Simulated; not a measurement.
What does this script print? It uses the DFT code, driven from Python.

`ip_c3h5clsi.py`
```python
"""Removing and adding an electron on C3H5ClSi at fixed geometry."""

import dft as az
from ase import Atoms

BASIS = "def2-SVPD"
FUNCTIONAL = "hf"


def total_energy(molecule, charge=0, unpaired=0):
    calc = (
        molecule.calculation()
        .basis(gaussian=BASIS)
        .functional(FUNCTIONAL)
    )
    if charge:
        calc = calc.charge(charge)
    if unpaired:
        calc = calc.spin("collinear", total=unpaired)
    report = calc.run(threads=1, pin="off").report
    if report["published_state_doubts"]:
        print("  doubts:", report["published_state_doubts"])
    return report["free_energy_ev"]

atoms = Atoms(["C", "C", "C", "Cl", "Si", "H", "H", "H", "H", "H"], positions=[
    (-0.9727, -0.9332, 0.6037),
    (-0.0759, -0.0771, -0.1247),
    (0.38, 0.2843, -1.2934),
    (0.2122, -0.0748, -2.8501),
    (1.2223, 1.1119, 0.0147),
    (-0.513, -1.5585, 1.2752),
    (-1.6796, -0.2666, 1.1828),
    (-1.584, -1.4726, -0.1038),
    (0.6841, 2.4203, 0.588),
    (2.4097, 0.5152, 0.7106),
])
mol = az.Crystal.molecule_from_ase(atoms)

# delta-SCF style differences, no relaxation
parent = total_energy(mol, 0, 0)
cation = total_energy(mol, 1, 1)
print(f"E(N)   = {parent:.5f} eV")
print(f"E(N-1) = {cation:.5f} eV  (1 unpaired)")
print(f"vertical ionisation energy {cation - parent:.3f} eV")
anion = total_energy(mol, -1, 1)
print(f"E(N+1) = {anion:.5f} eV  (1 unpaired)")
print(f"vertical electron affinity {parent - anion:.3f} eV" + ("" if anion < parent else " (unbound in this basis)"))
print(f"fundamental gap IP - EA = {cation + anion - 2 * parent:.3f} eV")
```

```console
$ python ip_c3h5clsi.py
E(N)   = -23525.05293 eV
E(N-1) = -23516.48583 eV  (1 unpaired)
vertical ionisation energy 8.567 eV
E(N+1) = -23523.30907 eV  (1 unpaired)
vertical electron affinity -1.744 eV (unbound in this basis)
fundamental gap IP - EA = 10.311 eV
```

At this unrelaxed geometry removing an electron costs 8.57 eV and an added one is unbound in this basis (by 1.74 eV).

Reading the output:
- Total energies depend on the basis set; only differences at equal settings carry meaning.
- The geometry is a force-field or estimated start, not a minimum of this method, and the basis set is short of its limit. All parts are taken at fixed geometry, without zero-point energy. At an unrelaxed start these energies can be a whole eV from those at the minimum, and a small affinity can change sign.
- Hartree-Fock leaves correlation out, so bond, atomisation and ionisation energies come out well too low.
- A negative electron affinity means that the anion is unbound here; its size hangs on the basis and tends to about zero as the basis grows, and so does its part in any gap built on it.
- Finished in 36 s on 1 thread of Intel(R) Xeon(R) Processor @ 2.30GHz, with other jobs on the host, peak memory 0.76 GiB.
